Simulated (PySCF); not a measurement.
# HF/6-31G(d) (spherical functions) run of CH5BN2 (SMILES B1NCN1)

What is the vertical ionisation energy of CH5BN2 at HF/6-31G* (spherical functions)? The job is set up through a Python script.

The results are computed with PySCF 2.14.0.

### Step 1. Starting point

CH5BN2 has 9 atoms, charge 0, and is taken as a singlet. As SMILES, `B1NCN1`. The coordinates come from a PBE0-D4/def2-TZVP relaxation.

Bond lengths: B1–N2 1.430 Å, N2–C3 1.458 Å, B1–N4 1.430 Å, C3–N4 1.458 Å, B1–H5 1.191 Å, N2–H6 1.003 Å, C3–H7 1.097 Å, C3–H8 1.097 Å, N4–H9 1.003 Å. Some angles: B1–N2–C3 88.7°, N2–B1–N4 92.5°, N2–C3–N4 90.2°, B1–N4–C3 88.7°, B1–N2–H6 135.4°, C3–N2–H6 124.3°, N2–B1–H5 133.7°, N4–B1–H5 133.8°, N2–C3–H7 113.7°, N2–C3–H8 114.4°.

### Step 2. A single-point energy at HF/6-31G(d) (spherical functions)

Contents of job.py:

```python
from pyscf import gto, scf

mol = gto.Mole()
mol.atom = '''
B     -1.016862     1.707934    -0.801622
N      1.443562     0.661593    -1.192228
C      0.812771    -1.327344     0.608492
N     -1.684691    -0.219586     0.970374
H     -2.096840     3.499584    -1.633857
H      3.187023     1.364382    -1.439026
H      0.793685    -3.225951    -0.221287
H      1.978354    -1.330556     2.321718
H     -3.249951    -1.217740     1.354934
'''
mol.basis = '6-31g*'
mol.max_memory = 1860
mol.unit = 'bohr'
mol.verbose = 4
mol.build()

myscf = scf.RHF(mol)
myscf.conv_tol = 1e-10
myscf.kernel()
if not myscf.converged:
    myscf = myscf.newton().run(myscf.mo_coeff, myscf.mo_occ)

e_tot = myscf.e_tot
print('Final energy', e_tot)
```

On the command line:

```console
OMP_NUM_THREADS=1 python job.py
```

The program printed:

```text
PySCF version 2.14.0

[... 63 lines left out ...]
converged SCF energy = -174.375897260649
Final energy -174.37589726064886
```

Wall time 1.1 s (1 thread of Arm Neoverse V1, shared host); peak memory 0.12 GiB.

### Step 3. The doublet cation

Contents of input.py:

```python
from pyscf import gto, scf

system = gto.M(
    atom=[
    ('B', (-0.538100, 0.903800, -0.424200)),
    ('N', (0.763900, 0.350100, -0.630900)),
    ('C', (0.430100, -0.702400, 0.322000)),
    ('N', (-0.891500, -0.116200, 0.513500)),
    ('H', (-1.109600, 1.851900, -0.864600)),
    ('H', (1.686500, 0.722000, -0.761500)),
    ('H', (0.420000, -1.707100, -0.117100)),
    ('H', (1.046900, -0.704100, 1.228600)),
    ('H', (-1.719800, -0.644400, 0.717000)),
],
    max_memory=1860,
    basis='6-31g*',
    spin=1,
    verbose=3,
    charge=1,
)

hf = scf.UHF(system)
hf.conv_tol = 1e-10
hf.kernel()
if not hf.converged:
    hf = hf.newton().run(hf.mo_coeff, hf.mo_occ)

energy = hf.e_tot
print(f'total energy: {energy:.8f} hartree')
```

On the command line:

```console
OMP_NUM_THREADS=1 python input.py
```

The program printed:

```text
converged SCF energy = -174.075054702719  <S^2> = 0.90775154  2S+1 = 2.1519773
total energy: -174.07505470 hartree
```

It took 1.6 s on 1 thread of Arm Neoverse V1, shared host; peak memory 0.12 GiB.

### Step 4. Results

At HF/6-31G* (spherical functions):

| quantity | value |
| --- | --- |
| singlet CH5BN2: total energy | -174.37590 Eh |
| singlet CH5BN2: dipole moment | 1.16 D |
| singlet CH5BN2: HOMO energy | -10.22 eV |
| singlet CH5BN2: LUMO energy | 5.56 eV |
| singlet CH5BN2: HOMO–LUMO gap | 15.78 eV |
| doublet cation: total energy | -174.07505 Eh |
| doublet cation: HOMO energy (highest over α and β) | -15.69 eV |
| doublet cation: LUMO energy (lowest over α and β) | -6.33 eV |
| doublet cation: ⟨S²⟩ | 0.908 |
| vertical ionisation energy (to the doublet cation) | 8.186 eV |

In words: The vertical ionisation energy comes to 8.19 eV (790 kJ/mol). −ε(HOMO) before ionisation, 10.22 eV, is 2.03 eV above this ionisation energy. ⟨S²⟩ (doublet cation) is 0.91 where a pure doublet has 0.75: the reference is spin-contaminated.
